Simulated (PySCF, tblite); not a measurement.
# C₅H₉Br, a complex of two parts: infrared bands, NMR shifts and interaction energy, part 2 of 3

tblite 0.8.0 and PySCF 2.14.0. Atoms count from 0, parts from 1. Earlier steps stand in the parts before.

## Step 5: Interaction energy: PBE0-D3(BJ)/def2-SVPD

Job settings and geometry (Å):

```
{"job": {"kind": "inter", "xc": "PBE0", "basis": "def2-SVPD", "disp": "d3bj", "pairs": false}, "charge": 0, "multiplicity": 1, "parts": [{"atoms": "0-4", "charge": 0, "multiplicity": 1}, {"atoms": "5-14", "charge": 0, "multiplicity": 1}]}
C     -0.171151     0.191382    -0.260179
Br     1.727626     0.074855     0.082808
H     -0.361959    -0.252140    -1.232004
H     -0.448511     1.240427    -0.254359
H     -0.680382    -0.357127     0.527222
C      0.450210    -1.055172     3.564002
C     -0.295059    -1.896844     2.652303
C     -0.913706    -2.589334     1.894273
C     -1.660835    -3.433224     0.984024
H      0.712517    -1.619569     4.458271
H      1.366060    -0.705202     3.088351
H     -0.150832    -0.193445     3.855840
H     -2.498759    -3.893560     1.507465
H     -1.016810    -4.219458     0.590419
H     -2.049249    -2.846922     0.150248
```

Method: PBE0-D3(BJ)/def2-SVPD interaction energy, counterpoise and uncorrected, gas phase.

Standard output:

```text
part 1, own basis, geometry of the cluster
coarse grid: 19928 points
cycle   1  E = -2613.3743948317  dE = -1.095e+00  |g| = 1.399e-01  |ddm| = 2.330e+00
cycle   2  E = -2613.3780642067  dE = -3.669e-03  |g| = 6.318e-02  |ddm| = 3.122e-01
cycle   3  E = -2613.3791839594  dE = -1.120e-03  |g| = 1.688e-02  |ddm| = 1.084e-01
cycle   4  E = -2613.3792424597  dE = -5.850e-05  |g| = 7.358e-03  |ddm| = 2.473e-02
cycle   5  E = -2613.3792542259  dE = -1.177e-05  |g| = 1.757e-03  |ddm| = 9.326e-03
cycle   6  E = -2613.3792549904  dE = -7.645e-07  |g| = 2.497e-04  |ddm| = 2.042e-03
final grid: 40400 points
cycle   7  E = -2613.3792334536  dE =  2.615e-09  |g| = 2.768e-04  |ddm| = 1.035e-03
cycle   8  E = -2613.3792334383  dE =  1.529e-08  |g| = 3.558e-04  |ddm| = 6.617e-04
cycle   9  E = -2613.3792334728  dE = -3.444e-08  |g| = 3.836e-05  |ddm| = 3.886e-04
cycle  10  E = -2613.3792334730  dE = -2.592e-10  |g| = 1.009e-06  |ddm| = 3.622e-05
converged SCF energy = -2613.3792334730

part 2, own basis, geometry of the cluster
coarse grid: 8064 points
cycle   1  E = -155.6160540414  dE =  3.501e-01  |g| = 3.296e-01  |ddm| = 6.680e+00
cycle   2  E = -155.6235781058  dE = -7.524e-03  |g| = 2.855e-01  |ddm| = 1.941e+00
cycle   3  E = -155.6476364790  dE = -2.406e-02  |g| = 2.240e-02  |ddm| = 5.732e-01
cycle   4  E = -155.6477700986  dE = -1.336e-04  |g| = 5.356e-03  |ddm| = 7.327e-02
cycle   5  E = -155.6477758120  dE = -5.713e-06  |g| = 2.826e-03  |ddm| = 3.045e-02
final grid: 77064 points
cycle   6  E = -155.6720530059  dE = -1.486e-05  |g| = 5.526e-03  |ddm| = 1.180e-01
cycle   7  E = -155.6720442350  dE =  8.771e-06  |g| = 8.136e-03  |ddm| = 2.238e-02
cycle   8  E = -155.6720603594  dE = -1.612e-05  |g| = 2.186e-03  |ddm| = 1.176e-02
cycle   9  E = -155.6720615945  dE = -1.235e-06  |g| = 2.927e-05  |ddm| = 2.862e-03
cycle  10  E = -155.6720615947  dE = -2.121e-10  |g| = 8.929e-06  |ddm| = 1.542e-04
converged SCF energy = -155.6720615947

part 1, own basis, relaxed alone
coarse grid: 19928 points
cycle   1  E = -2613.3744108598  dE = -1.099e+00  |g| = 1.399e-01  |ddm| = 2.330e+00
cycle   2  E = -2613.3780653330  dE = -3.654e-03  |g| = 6.309e-02  |ddm| = 3.103e-01
cycle   3  E = -2613.3791761439  dE = -1.111e-03  |g| = 1.706e-02  |ddm| = 1.081e-01
cycle   4  E = -2613.3792366161  dE = -6.047e-05  |g| = 7.455e-03  |ddm| = 2.501e-02
cycle   5  E = -2613.3792488258  dE = -1.221e-05  |g| = 1.742e-03  |ddm| = 9.416e-03
cycle   6  E = -2613.3792495731  dE = -7.474e-07  |g| = 2.480e-04  |ddm| = 2.025e-03
final grid: 40400 points
cycle   7  E = -2613.3792303122  dE =  1.172e-09  |g| = 2.702e-04  |ddm| = 1.051e-03
cycle   8  E = -2613.3792302974  dE =  1.477e-08  |g| = 3.480e-04  |ddm| = 6.504e-04
cycle   9  E = -2613.3792303305  dE = -3.308e-08  |g| = 3.798e-05  |ddm| = 3.799e-04
cycle  10  E = -2613.3792303307  dE = -2.133e-10  |g| = 1.114e-06  |ddm| = 3.559e-05
converged SCF energy = -2613.3792303307

part 2, own basis, relaxed alone
coarse grid: 8064 points
cycle   1  E = -155.6154992926  dE =  3.509e-01  |g| = 3.299e-01  |ddm| = 6.609e+00
cycle   2  E = -155.6230365714  dE = -7.537e-03  |g| = 2.858e-01  |ddm| = 1.920e+00
cycle   3  E = -155.6471442302  dE = -2.411e-02  |g| = 2.243e-02  |ddm| = 5.706e-01
cycle   4  E = -155.6472784631  dE = -1.342e-04  |g| = 5.296e-03  |ddm| = 7.272e-02
cycle   5  E = -155.6472844691  dE = -6.006e-06  |g| = 2.487e-03  |ddm| = 2.991e-02
final grid: 77064 points
cycle   6  E = -155.6720138581  dE = -1.791e-05  |g| = 4.332e-03  |ddm| = 6.830e-02
cycle   7  E = -155.6720145159  dE = -6.578e-07  |g| = 4.107e-03  |ddm| = 1.971e-02
cycle   8  E = -155.6720193503  dE = -4.834e-06  |g| = 5.714e-05  |ddm| = 7.489e-03
cycle   9  E = -155.6720193507  dE = -3.482e-10  |g| = 4.515e-05  |ddm| = 2.893e-04
cycle  10  E = -155.6720193511  dE = -4.265e-10  |g| = 1.833e-05  |ddm| = 1.369e-04
converged SCF energy = -155.6720193511

cluster
final grid: 117464 points
cycle   1  E = -2769.0536036039  dE = -3.013e-03  |g| = 1.892e-02  |ddm| = 1.665e+00
cycle   2  E = -2769.0534903042  dE =  1.133e-04  |g| = 2.943e-02  |ddm| = 1.170e-01
cycle   3  E = -2769.0537010922  dE = -2.108e-04  |g| = 6.915e-03  |ddm| = 4.215e-02
cycle   4  E = -2769.0537128308  dE = -1.174e-05  |g| = 1.250e-03  |ddm| = 1.034e-02
cycle   5  E = -2769.0537131902  dE = -3.594e-07  |g| = 6.119e-04  |ddm| = 2.726e-03
cycle   6  E = -2769.0537132924  dE = -1.021e-07  |g| = 1.127e-04  |ddm| = 1.159e-03
cycle   7  E = -2769.0537132954  dE = -3.045e-09  |g| = 2.176e-05  |ddm| = 2.641e-04
cycle   8  E = -2769.0537132955  dE = -1.069e-10  |g| = 4.845e-06  |ddm| = 5.936e-05
converged SCF energy = -2769.0537132955

part 1 in the basis of the cluster
final grid: 117464 points
cycle   1  E = -2613.3800490139  dE = -8.167e-04  |g| = 1.948e-03  |ddm| = 1.183e+00
cycle   2  E = -2613.3800504107  dE = -1.397e-06  |g| = 6.966e-04  |ddm| = 5.011e-02
cycle   3  E = -2613.3800504738  dE = -6.308e-08  |g| = 3.978e-04  |ddm| = 3.214e-03
cycle   4  E = -2613.3800505106  dE = -3.678e-08  |g| = 1.384e-04  |ddm| = 7.123e-04
cycle   5  E = -2613.3800505162  dE = -5.555e-09  |g| = 2.147e-05  |ddm| = 2.106e-04
cycle   6  E = -2613.3800505162  dE = -7.367e-11  |g| = 1.913e-06  |ddm| = 3.202e-05
converged SCF energy = -2613.3800505162

part 2 in the basis of the cluster
final grid: 117464 points
cycle   1  E = -155.6727326939  dE = -6.723e-04  |g| = 2.374e-03  |ddm| = 9.088e-01
cycle   2  E = -155.6727360706  dE = -3.377e-06  |g| = 1.172e-03  |ddm| = 4.793e-02
cycle   3  E = -155.6727364036  dE = -3.330e-07  |g| = 5.895e-04  |ddm| = 4.727e-03
cycle   4  E = -155.6727364997  dE = -9.614e-08  |g| = 1.045e-04  |ddm| = 1.598e-03
cycle   5  E = -155.6727365018  dE = -2.073e-09  |g| = 5.492e-05  |ddm| = 2.092e-04
cycle   6  E = -155.6727365025  dE = -7.345e-10  |g| = 1.192e-05  |ddm| = 8.789e-05
converged SCF energy = -155.6727365025

Interaction energy (kcal/mol)
  counterpoise       -2.640
  uncorrected        -3.578
  dispersion part    -2.059
  deformation        -0.029
  binding            -2.669

Decomposition of the uncorrected value (kcal/mol)
  electrostatic      -2.664
  Pauli               3.105
  orbital            -1.960
  dispersion         -2.059

Charge of each part in the cluster: -0.006 0.006
```

Run time: 39 s. Hardware: 1 thread of Arm Neoverse V2, shared host; peak memory 0.63 GiB.

Contacts at this geometry (a selection, picked against the atoms' radii; other short pairs can be missing):

```csv
atoms,distance (Å),kind (by distance and angle),angle (°)
H4···C7,2.63,inside the van der Waals sum,–
```

The decomposition goes in steps from the parts' own densities: electrostatics between them unchanged, then the rise on making their orbitals orthogonal (called Pauli here; it holds the exchange-correlation between the parts too, so it can be small or negative at long range), then orbital relaxation, then the dispersion term. Charges of the parts share the cluster's density out in proportion to the parts' own densities.

The SCF energies in the log hold no dispersion term; the tabulated energies do.

The parts:

```csv
part,SMILES,deformation (kcal/mol),HOMO alone (eV),charge in the cluster (e)
1,CBr,0.00,-7.99,-0.006
2,CC#CC,-0.03,-7.14,0.006
```

A deformation below zero shows that the part was relaxed at another level.

## Step 6: Shielding tensors: OPBE/aug-cc-pVDZ in acetonitrile

Same as in step 5 but for these lines:

```diff
@@ -1,2 +1,2 @@
-{"job": {"kind": "inter", "xc": "PBE0", "basis": "def2-SVPD", "disp": "d3bj", "pairs": false}, "charge": 0, "multiplicity": 1, "parts": [{"atoms": "0-4", "charge": 0, "multiplicity": 1}, {"atoms": "5-14", "charge": 0, "multiplicity": 1}]}
+{"job": {"kind": "nmr", "xc": "OPBE", "basis": "aug-cc-pVDZ", "pop": false, "solvent": "acetonitrile", "grid": 4}, "charge": 0, "multiplicity": 1, "parts": [{"atoms": "0-4", "charge": 0, "multiplicity": 1}, {"atoms": "5-14", "charge": 0, "multiplicity": 1}]}
 C     -0.171151     0.191382    -0.260179
```

With the program's defaults for keys left out, this is: GIAO OPBE/aug-cc-pVDZ NMR shielding, non-relativistic, IEF-PCM acetonitrile.

Standard output:

```text
coarse grid: 55480 points
cycle   1  E = -2770.6365539315  dE = -7.584e-01  |g| = 4.682e-01  |ddm| = 1.252e+01
cycle   2  E = -2770.6170351646  dE =  1.952e-02  |g| = 5.354e-01  |ddm| = 4.815e+00
cycle   3  E = -2770.7034931664  dE = -8.646e-02  |g| = 6.304e-02  |ddm| = 2.171e+00
cycle   4  E = -2770.7043999996  dE = -9.068e-04  |g| = 3.027e-02  |ddm| = 2.374e-01
cycle   5  E = -2770.7046284032  dE = -2.284e-04  |g| = 1.042e-02  |ddm| = 8.516e-02
cycle   6  E = -2770.7046442979  dE = -1.589e-05  |g| = 6.911e-03  |ddm| = 3.563e-02
cycle   7  E = -2770.7046566585  dE = -1.236e-05  |g| = 7.480e-04  |ddm| = 1.598e-02
cycle   8  E = -2770.7046567904  dE = -1.319e-07  |g| = 1.803e-04  |ddm| = 3.490e-03
final grid: 314600 points
cycle   9  E = -2770.7047245286  dE = -1.698e-07  |g| = 2.643e-04  |ddm| = 3.974e-02
cycle  10  E = -2770.7047245202  dE =  8.476e-09  |g| = 3.262e-04  |ddm| = 2.043e-03
cycle  11  E = -2770.7047245461  dE = -2.596e-08  |g| = 7.448e-05  |ddm| = 9.379e-04
cycle  12  E = -2770.7047245475  dE = -1.351e-09  |g| = 2.279e-05  |ddm| = 1.672e-04
cycle  13  E = -2770.7047245476  dE = -1.223e-10  |g| = 7.478e-06  |ddm| = 6.447e-05
converged SCF energy = -2770.7047245476

GIAO shielding tensors (ppm)
atom      isotropic    diamagn.    paramagn.     s11        s22        s33       span
  0 C      172.070     229.107     -57.038    152.058    156.929    207.223     55.165
  1 Br    2564.518    3115.414    -550.896   2307.909   2321.963   3063.683    755.774
  2 H       28.696      32.501      -3.805     23.252     25.689     37.148     13.896
  3 H       28.733      32.138      -3.405     22.645     26.093     37.461     14.816
  4 H       27.840      34.618      -6.778     20.474     26.684     36.361     15.887
  5 C      191.627     244.617     -52.990    181.722    185.524    207.637     25.915
  6 C      124.803     251.501    -126.698     49.358     54.084    270.967    221.609
  7 C      125.505     247.383    -121.879     50.717     54.357    271.440    220.723
  8 C      192.285     248.819     -56.534    182.858    184.334    209.662     26.805
  9 H       29.686      18.386      11.300     24.451     27.620     36.988     12.537
 10 H       29.306      34.324      -5.018     23.224     29.773     34.920     11.696
 11 H       29.668      30.364      -0.696     25.836     27.214     35.954     10.118
 12 H       29.651      21.681       7.971     24.435     27.604     36.914     12.479
 13 H       29.650      27.528       2.121     25.043     27.648     36.258     11.215
 14 H       29.740      36.487      -6.747     24.533     29.281     35.407     10.874

== part 1 alone, relaxed ==
coarse grid: 19928 points
cycle   1  E = -2614.7652449542  dE = -1.060e+00  |g| = 1.819e-01  |ddm| = 3.982e+00
cycle   2  E = -2614.7612127520  dE =  4.032e-03  |g| = 2.305e-01  |ddm| = 9.292e-01
cycle   3  E = -2614.7757515471  dE = -1.454e-02  |g| = 4.237e-02  |ddm| = 4.328e-01
cycle   4  E = -2614.7762669284  dE = -5.154e-04  |g| = 1.101e-02  |ddm| = 1.123e-01
cycle   5  E = -2614.7762982105  dE = -3.128e-05  |g| = 1.646e-03  |ddm| = 2.715e-02
cycle   6  E = -2614.7762989802  dE = -7.697e-07  |g| = 3.312e-04  |ddm| = 3.887e-03
final grid: 105920 points
cycle   7  E = -2614.7762911022  dE = -2.899e-08  |g| = 3.391e-04  |ddm| = 5.312e-03
cycle   8  E = -2614.7762911020  dE =  2.738e-10  |g| = 3.487e-04  |ddm| = 1.660e-03
cycle   9  E = -2614.7762911359  dE = -3.394e-08  |g| = 2.546e-05  |ddm| = 8.554e-04
cycle  10  E = -2614.7762911361  dE = -1.928e-10  |g| = 7.820e-06  |ddm| = 5.084e-05
converged SCF energy = -2614.7762911361

GIAO shielding tensors (ppm)
atom      isotropic    diamagn.    paramagn.     s11        s22        s33       span
  0 C      171.828     224.869     -53.041    154.177    154.186    207.121     52.944
  1 Br    2544.528    3112.151    -567.623   2288.059   2288.117   3057.408    769.349
  2 H       28.718      29.142      -0.424     22.621     26.098     37.434     14.813
  3 H       28.718      29.143      -0.425     22.623     26.099     37.434     14.811
  4 H       28.719      29.144      -0.425     22.623     26.100     37.434     14.811

== part 2 alone, relaxed ==
coarse grid: 8064 points
cycle   1  E = -155.8789281948  dE =  2.919e-01  |g| = 4.408e-01  |ddm| = 1.111e+01
cycle   2  E = -155.8592526086  dE =  1.968e-02  |g| = 5.078e-01  |ddm| = 4.380e+00
cycle   3  E = -155.9385024643  dE = -7.925e-02  |g| = 3.372e-02  |ddm| = 1.908e+00
cycle   4  E = -155.9388266876  dE = -3.242e-04  |g| = 5.318e-03  |ddm| = 1.958e-01
cycle   5  E = -155.9388318002  dE = -5.113e-06  |g| = 3.297e-03  |ddm| = 5.765e-02
cycle   6  E = -155.9388345183  dE = -2.718e-06  |g| = 4.279e-04  |ddm| = 1.058e-02
final grid: 208680 points
cycle   7  E = -155.9344222747  dE = -5.812e-05  |g| = 1.014e-02  |ddm| = 5.907e-01
cycle   8  E = -155.9344062078  dE =  1.607e-05  |g| = 1.293e-02  |ddm| = 8.148e-02
cycle   9  E = -155.9344497643  dE = -4.356e-05  |g| = 6.613e-04  |ddm| = 4.165e-02
cycle  10  E = -155.9344498801  dE = -1.157e-07  |g| = 2.389e-04  |ddm| = 2.726e-03
cycle  11  E = -155.9344498861  dE = -6.086e-09  |g| = 1.873e-04  |ddm| = 7.974e-04
cycle  12  E = -155.9344498953  dE = -9.126e-09  |g| = 1.187e-05  |ddm| = 3.686e-04
cycle  13  E = -155.9344498953  dE = -3.837e-11  |g| = 1.591e-06  |ddm| = 5.805e-05
converged SCF energy = -155.9344498953

GIAO shielding tensors (ppm)
atom      isotropic    diamagn.    paramagn.     s11        s22        s33       span
  0 C      192.488     245.324     -52.836    183.976    184.033    209.457     25.481
  1 C      126.544     252.311    -125.767     52.583     52.605    274.444    221.861
  2 C      126.539     252.336    -125.797     52.563     52.607    274.446    221.883
  3 C      192.482     245.333     -52.851    183.990    184.010    209.445     25.456
  4 H       29.675      27.621       2.054     24.821     27.950     36.254     11.433
  5 H       29.670      27.685       1.986     24.811     27.956     36.244     11.433
  6 H       29.684      27.570       2.115     24.841     27.937     36.275     11.434
  7 H       29.670      27.675       1.995     24.811     27.953     36.246     11.435
  8 H       29.677      27.590       2.087     24.829     27.944     36.258     11.428
  9 H       29.679      27.606       2.072     24.829     27.943     36.264     11.435
```

Run time: 71 s. Hardware: 1 thread of Arm Neoverse V2, shared host; peak memory 0.97 GiB.

In short: σ C6 124.8, C7 125.5, C0 172.1, C5 191.6, H4 27.84, H2 28.70 ppm.

(Continued in part 3 of 3.)
